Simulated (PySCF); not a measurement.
# C₅H₁₁B: spin-spin couplings at several levels of theory

Aim: compute the spin-spin couplings of C₅H₁₁B (`B[C@@H]1CC[C@@H]1C`) at several levels, and see how far they spread and what each costs.

Computed with PySCF 2.14.0, with density-fitted response routines of our own, on a single molecule in the gas phase. Atoms are numbered from 0 throughout.

## Step 1: The molecule as given

17 atoms, charge 0, multiplicity 1; geometry from: GFN2-xTB.

Bonds of the start (Å): B0–C1 1.56, C1–C2 1.55, C2–C3 1.53, C3–C4 1.54, C4–C5 1.52, C4–C1 1.55, B0–H6 1.17, B0–H7 1.17, C1–H8 1.10, C2–H9 1.09, C2–H10 1.09, C3–H11 1.09, C3–H12 1.09, C4–H13 1.09, C5–H14 1.09, C5–H15 1.09, C5–H16 1.09.

## Step 2: Optimising the geometry at PBE0-D3(BJ)/def2-SVP

What the job is given:

```
{"job": {"xc": "PBE0", "basis": "def2-SVP", "d3": "d3bj", "grid": 1, "kind": "geom"}, "charge": 0, "multiplicity": 1}
B     -0.955342     1.790410     0.476318
C     -0.714771     0.527544    -0.412300
C     -1.286988    -0.854591    -0.024630
C      0.039761    -1.508881    -0.430371
C      0.688290    -0.120764    -0.577830
C      1.680662     0.211794     0.523927
H     -1.924323     1.869080     1.127088
H     -0.200876     2.683253     0.454718
H     -1.091171     0.809120    -1.405057
H     -1.500171    -0.942377     1.039136
H     -2.163919    -1.179399    -0.582031
H     -0.022375    -2.057757    -1.368937
H      0.496430    -2.151581     0.320655
H      1.159299     0.055925    -1.547817
H      1.214827     0.098596     1.500514
H      2.540611    -0.454196     0.468156
H      2.033058     1.235855     0.428549
```

Output:

```text
step   0  E = -221.52040131  max force = 0.020459
step   1  E = -221.52365585  max force = 0.003356
step   2  E = -221.52374662  max force = 0.000679
step   3  E = -221.52377473  max force = 0.001010
step   4  E = -221.52383527  max force = 0.001546
step   5  E = -221.52386678  max force = 0.000947
step   6  E = -221.52389670  max force = 0.000844
step   7  E = -221.52391265  max force = 0.000592
step   8  E = -221.52392504  max force = 0.000613
step   9  E = -221.52393849  max force = 0.000502
step  10  E = -221.52395206  max force = 0.000666
step  11  E = -221.52396137  max force = 0.000652
step  12  E = -221.52396423  max force = 0.000331
optimisation converged
```

It took 75 s on 1 thread, shared host.

Along the way:

| step | energy from step 0 (eV) | largest force component (eV/Å) |
| --- | --- | --- |
| 0 | 0.0000 | 1.0520 |
| 1 | -0.0886 | 0.1726 |
| 2 | -0.0910 | 0.0349 |
| 3 | -0.0918 | 0.0519 |
| 4 | -0.0934 | 0.0795 |
| 5 | -0.0943 | 0.0487 |
| 6 | -0.0951 | 0.0434 |
| 7 | -0.0955 | 0.0304 |
| 8 | -0.0959 | 0.0315 |
| 9 | -0.0963 | 0.0258 |
| 10 | -0.0966 | 0.0342 |
| 11 | -0.0969 | 0.0335 |
| 12 | -0.0970 | 0.0170 |

Close pairs (by a distance rule), those that changed most:

| bond | before (Å) | after (Å) | change (Å) |
| --- | --- | --- | --- |
| B0–H7 | 1.169 | 1.212 | +0.043 |
| B0–H6 | 1.170 | 1.212 | +0.042 |
| C1–H8 | 1.098 | 1.115 | +0.017 |
| C5–H14 | 1.088 | 1.103 | +0.015 |
| B0–C1 | 1.563 | 1.549 | -0.014 |
| C5–H16 | 1.087 | 1.101 | +0.014 |
| C3–H12 | 1.089 | 1.102 | +0.013 |
| C5–H15 | 1.089 | 1.102 | +0.013 |

The final coordinates are the input of the step that follows.

| at the end point | value |
| --- | --- |
| point group (found at 0.08 Å tolerance) | C1 |
| rotational constants (GHz, main isotopes) | 4.398, 3.757, 2.413 |
| dipole moment (D) | 0.79 |

## Step 3: J couplings: B3LYP/pcJ-0

What the job is given:

```
{"job": {"kind": "j", "xc": "B3LYP", "basis": "pcJ-0"}, "charge": 0, "multiplicity": 1}
B     -0.877266     1.699509     0.728920
C     -0.589753     0.374560    -0.019512
C     -1.178958    -0.997469     0.397260
C      0.114036    -1.670193    -0.101732
C      0.812283    -0.290871    -0.152586
C      1.749968    -0.025268     1.010396
H     -1.976035     1.905397     1.198087
H     -0.047440     2.580330     0.796185
H     -0.968527     0.635771    -1.035455
H     -1.308934    -1.083524     1.486985
H     -2.122293    -1.303929    -0.078401
H     -0.007107    -2.112289    -1.102324
H      0.572062    -2.425353     0.556505
H      1.334607    -0.076568    -1.099206
H      1.251974    -0.216461     1.976230
H      2.636198    -0.677729     0.960404
H      2.099422     1.018479     1.016436
```

Level: B3LYP/pcJ-0 indirect spin-spin coupling, non-relativistic, gas phase.

Output:

```text
coarse grid: 13336 points
cycle   1  E = -221.5896943025  dE =  1.454e-01  |g| = 4.506e-01  |ddm| = 3.698e+00
cycle   2  E = -221.5709675486  dE =  1.873e-02  |g| = 5.222e-01  |ddm| = 1.157e+00
cycle   3  E = -221.6451341115  dE = -7.417e-02  |g| = 3.273e-02  |ddm| = 6.358e-01
cycle   4  E = -221.6453517687  dE = -2.177e-04  |g| = 1.754e-02  |ddm| = 6.213e-02
cycle   5  E = -221.6454320111  dE = -8.024e-05  |g| = 3.069e-03  |ddm| = 2.184e-02
cycle   6  E = -221.6454342292  dE = -2.218e-06  |g| = 7.197e-04  |ddm| = 3.989e-03
final grid: 126344 points
cycle   7  E = -221.6289793925  dE = -6.036e-05  |g| = 5.327e-03  |ddm| = 1.709e-02
cycle   8  E = -221.6289779734  dE =  1.419e-06  |g| = 4.723e-03  |ddm| = 9.285e-03
cycle   9  E = -221.6289835735  dE = -5.600e-06  |g| = 9.067e-04  |ddm| = 6.291e-03
cycle  10  E = -221.6289837933  dE = -2.198e-07  |g| = 1.303e-04  |ddm| = 1.172e-03
cycle  11  E = -221.6289837978  dE = -4.463e-09  |g| = 2.202e-05  |ddm| = 1.636e-04
cycle  12  E = -221.6289837979  dE = -1.157e-10  |g| = 5.018e-06  |ddm| = 2.926e-05
converged SCF energy = -221.6289837979

Indirect spin-spin couplings (Hz)
  i      j    bonds     total        FC       PSO       DSO        SD
  0 B    1 C    1     41.840    44.630    -3.118     0.214     0.113
  0 B    2 C    2     -2.163    -1.900    -0.183    -0.022    -0.057
  0 B    3 C    3      5.148     5.171     0.084    -0.094    -0.012
  0 B    4 C    2     -2.354    -2.067    -0.227    -0.012    -0.048
  0 B    5 C    3      2.741     2.804    -0.049     0.016    -0.030
  0 B    6 H    1    120.953   122.166    -1.926     0.490     0.223
  0 B    7 H    1    119.888   121.076    -1.925     0.509     0.229
  0 B    8 H    2     -3.046    -3.278    -0.041    -0.025     0.297
  0 B    9 H    3      4.355     4.434    -0.118     0.032     0.007
  0 B   10 H    3      0.532     0.796     0.030    -0.290    -0.004
  0 B   11 H    4     -0.574    -0.455     0.286    -0.440     0.035
  0 B   12 H    4      1.771     1.905     0.250    -0.393     0.009
  0 B   13 H    3      0.731     0.972     0.050    -0.295     0.004
  1 C    2 C    1     20.643    19.392     1.017     0.234         -
  1 C    3 C    2     -4.894    -4.801    -0.151     0.057         -
  1 C    4 C    1     21.461    20.211     0.991     0.260         -
  1 C    5 C    2     -0.698    -0.615    -0.099     0.017         -
  1 C    6 H    2      2.880     3.354    -0.435    -0.040         -
  1 C    7 H    2      2.199     2.667    -0.428    -0.040         -
  1 C    8 H    1     95.054    92.650     1.273     1.131         -
  1 C    9 H    2     -2.112    -2.288     0.241    -0.066         -
  1 C   10 H    2     -3.458    -3.561     0.262    -0.159         -
  1 C   11 H    3      0.879     1.036     0.021    -0.177         -
  1 C   12 H    3      7.528     7.780     0.170    -0.423         -
  1 C   13 H    2     -3.208    -3.325     0.204    -0.086         -
  1 C   14 H    3      2.616     2.556    -0.056     0.117         -
  1 C   15 H    3     11.692    11.835     0.239    -0.382         -
  1 C   16 H    3      2.289     2.342    -0.057     0.004         -
  2 C    3 C    1     22.532    21.508     0.809     0.215         -
  2 C    4 C    2     -4.281    -4.109    -0.229     0.057         -
  2 C    5 C    3      0.213     0.209     0.030    -0.025         -
  2 C    6 H    3      5.339     5.341    -0.027     0.025         -
  2 C    7 H    3      7.097     7.222     0.139    -0.264         -
  2 C    8 H    2     -5.871    -6.064     0.241    -0.047         -
  2 C    9 H    1    119.661   118.042     0.668     0.950         -
  2 C   10 H    1    122.936   121.396     0.637     0.903         -
  2 C   11 H    2     -3.675    -3.741     0.206    -0.141         -
  2 C   12 H    2     -3.094    -3.138     0.238    -0.194         -
  2 C   13 H    3      7.178     7.428     0.174    -0.424         -
  2 C   14 H    4     -0.518    -0.533    -0.118     0.134         -
  2 C   15 H    4     -0.685    -0.580     0.180    -0.285         -
  2 C   16 H    4     -0.574    -0.457     0.179    -0.295         -
  3 C    4 C    1     22.605    21.609     0.754     0.242         -
  3 C    5 C    2     -1.523    -1.393    -0.136     0.007         -
  3 C    6 H    4     -0.562    -0.480     0.168    -0.250         -
  3 C    7 H    4     -0.151    -0.058     0.167    -0.260         -
  3 C    8 H    3      0.900     1.007     0.027    -0.134         -
  3 C    9 H    2     -3.488    -3.560     0.201    -0.129         -
  3 C   10 H    2     -3.542    -3.580     0.247    -0.209         -
  3 C   11 H    1    117.702   116.010     0.749     0.943         -
  3 C   12 H    1    121.624   119.994     0.683     0.946         -
  3 C   13 H    2     -3.301    -3.330     0.163    -0.134         -
  3 C   14 H    3      2.301     2.320    -0.090     0.070         -
  3 C   15 H    3      3.100     3.126    -0.019    -0.007         -
  3 C   16 H    3     11.881    12.051     0.237    -0.407         -
  4 C    5 C    1     27.622    27.992    -0.590     0.220         -
  4 C    6 H    3      7.227     7.351     0.127    -0.251         -
  4 C    7 H    3      4.564     4.573    -0.048     0.039         -
  4 C    8 H    2     -4.605    -4.816     0.190     0.021         -
  4 C    9 H    3      0.531     0.705    -0.009    -0.166         -
  4 C   10 H    3      9.295     9.556     0.156    -0.416         -
  4 C   11 H    2     -2.999    -3.068     0.139    -0.069         -
  4 C   12 H    2     -3.114    -3.252     0.261    -0.123         -
  4 C   13 H    1    121.179   119.535     0.514     1.129         -
  4 C   14 H    2     -3.936    -3.851    -0.035    -0.051         -
  4 C   15 H    2     -2.919    -2.871     0.024    -0.071         -
  4 C   16 H    2     -3.659    -3.608     0.016    -0.067         -
  5 C    7 H    4      0.417     0.373    -0.058     0.102         -
  5 C    8 H    3      7.846     7.993     0.226    -0.372         -
  5 C    9 H    4     -0.381    -0.341    -0.051     0.011         -
  5 C   10 H    4     -0.653    -0.524     0.260    -0.389         -
  5 C   11 H    3      6.119     6.282     0.215    -0.378         -
  5 C   12 H    3      6.074     6.029    -0.055     0.100         -
  5 C   13 H    2     -1.977    -1.848     0.000    -0.129         -
  5 C   14 H    1    111.992   110.164     1.018     0.810         -
  5 C   15 H    1    112.693   110.925     1.023     0.745         -
  5 C   16 H    1    114.333   112.606     0.972     0.754         -
  6 H    7 H    2      2.140     2.977     0.787    -1.624         -
  6 H    8 H    3     -2.173    -1.888     0.315    -0.599         -
  6 H    9 H    4     -0.222    -0.264    -0.358     0.399         -
  6 H   10 H    4     -0.346    -0.194    -0.001    -0.151         -
  6 H   11 H    5     -0.367    -0.008     0.699    -1.058         -
  6 H   12 H    5     -0.310     0.026     0.639    -0.975         -
  6 H   13 H    4     -0.882    -0.432     0.792    -1.242         -
  6 H   15 H    5     -0.280     0.115     0.719    -1.114         -
  6 H   16 H    5     -0.252    -0.023     0.313    -0.542         -
  7 H    8 H    3     -2.275    -1.954     0.415    -0.735         -
  7 H    9 H    4     -0.718    -0.403     0.422    -0.736         -
  7 H   10 H    4     -0.935    -0.466     0.786    -1.255         -
  7 H   11 H    5     -0.379    -0.007     0.733    -1.106         -
  7 H   12 H    5     -0.401    -0.043     0.666    -1.024         -
  7 H   13 H    4     -0.467    -0.288     0.074    -0.253         -
  7 H   15 H    5     -0.275     0.058     0.583    -0.916         -
  7 H   16 H    5      0.490     0.005    -0.977     1.462         -
  8 H    9 H    3     10.975    11.806     1.521    -2.352         -
  8 H   10 H    3     10.572    10.663    -0.340     0.248         -
  8 H   11 H    4     -0.377    -0.250    -0.234     0.107         -
  8 H   12 H    4     -1.883    -1.148     1.354    -2.089         -
  8 H   13 H    3      8.562     8.532    -0.503     0.533         -
  8 H   14 H    4     -0.822    -0.260     1.072    -1.633         -
  8 H   15 H    4      1.156     1.686     1.099    -1.630         -
  8 H   16 H    4     -0.628    -0.253     0.579    -0.953         -
  9 H   10 H    2    -12.488   -11.787     1.234    -1.935         -
  9 H   11 H    3     10.103    11.000     1.504    -2.400         -
  9 H   12 H    3      9.429     9.597    -0.270     0.102         -
  9 H   13 H    4     -1.775    -1.007     1.406    -2.174         -
  9 H   14 H    5      0.563     0.067    -1.085     1.581         -
  9 H   15 H    5     -0.245     0.098     0.437    -0.781         -
  9 H   16 H    5     -0.251     0.106     0.469    -0.826         -
 10 H   11 H    3      9.804    10.004    -0.219     0.019         -
 10 H   12 H    3      1.967     2.674     1.041    -1.749         -
 10 H   13 H    4      1.333     1.926     0.973    -1.566         -
 10 H   14 H    5     -0.471    -0.062     0.765    -1.174         -
 10 H   15 H    5     -0.548    -0.049     0.967    -1.466         -
 10 H   16 H    5     -0.576    -0.069     0.989    -1.496         -
 11 H   12 H    2    -12.188   -11.469     1.238    -1.957         -
 11 H   13 H    3      9.422     9.501    -0.388     0.309         -
 11 H   14 H    4     -0.971    -0.370     1.028    -1.630         -
 11 H   15 H    4     -0.684    -0.298     0.502    -0.887         -
 11 H   16 H    4      0.625     1.187     1.098    -1.660         -
 12 H   13 H    3      1.737     2.413     1.055    -1.732         -
 12 H   14 H    4     -0.151    -0.289    -0.682     0.821         -
 12 H   15 H    4     -0.152    -0.311    -0.674     0.833         -
 12 H   16 H    4     -0.669    -0.115     0.958    -1.512         -
 13 H   14 H    3     14.199    15.150     1.670    -2.622         -
 13 H   15 H    3      3.288     3.593     0.040    -0.345         -
 13 H   16 H    3      3.788     4.076    -0.016    -0.272         -
 14 H   15 H    2    -13.509   -12.698     1.232    -2.044         -
 14 H   16 H    2    -13.124   -12.310     1.206    -2.021         -
 15 H   16 H    2    -13.697   -12.846     1.370    -2.221         -
```

It took 11 s on 1 thread, shared host.

Couplings of 1 Hz or more, nine at most for each number of bonds, with means over like pairs (isotopes 11B, 13C, 1H):

| pair | bonds | J (Hz) | Fermi contact (Hz) | dihedral (°) |
| --- | --- | --- | --- | --- |
| C2–H10 | 1 | 122.9 | 121.4 | – |
| C3–H12 | 1 | 121.6 | 120.0 | – |
| C4–H13 | 1 | 121.2 | 119.5 | – |
| B0–H6 | 1 | 120.4 | 121.6 | – |
| C2–H9 | 1 | 119.7 | 118.0 | – |
| C3–H11 | 1 | 117.7 | 116.0 | – |
| C5–H14 | 1 | 113.0 | 111.2 | – |
| C1–H8 | 1 | 95.1 | 92.7 | – |
| B0–C1 | 1 | 41.8 | 44.6 | – |
| H14–H15 | 2 | -13.4 | -12.6 | – |
| H9–H10 | 2 | -12.5 | -11.8 | – |
| H11–H12 | 2 | -12.2 | -11.5 | – |
| C2–H8 | 2 | -5.9 | -6.1 | – |
| C1–C3 | 2 | -4.9 | -4.8 | – |
| C4–H8 | 2 | -4.6 | -4.8 | – |
| C2–C4 | 2 | -4.3 | -4.1 | – |
| C2–H11 | 2 | -3.7 | -3.7 | – |
| C3–H10 | 2 | -3.5 | -3.6 | – |
| H8–H9 | 3 | 11.0 | 11.8 | -150 |
| H8–H10 | 3 | 10.6 | 10.7 | -24 |
| H9–H11 | 3 | 10.1 | 11.0 | 146 |
| H10–H11 | 3 | 9.8 | 10.0 | 20 |
| H9–H12 | 3 | 9.4 | 9.6 | 20 |
| H11–H13 | 3 | 9.4 | 9.5 | -16 |
| C4–H10 | 3 | 9.3 | 9.6 | – |
| H8–H13 | 3 | 8.6 | 8.5 | 21 |
| C5–H8 | 3 | 7.8 | 8.0 | 148 |
| H8–H12 | 4 | -1.9 | -1.1 | – |
| H9–H13 | 4 | -1.8 | -1.0 | – |
| B0–H12 | 4 | 1.8 | 1.9 | – |
| H10–H13 | 4 | 1.3 | 1.9 | – |

The spin-dipole term was solved for some atoms only; pairs without it lack that part.

Quadrupole couplings from the field gradients of the same density:

| atom | isotope | eQq/h (MHz) | η |
| --- | --- | --- | --- |
| B0 | 11B | 5.945 | 0.05 |

[end of part 1 of 2]
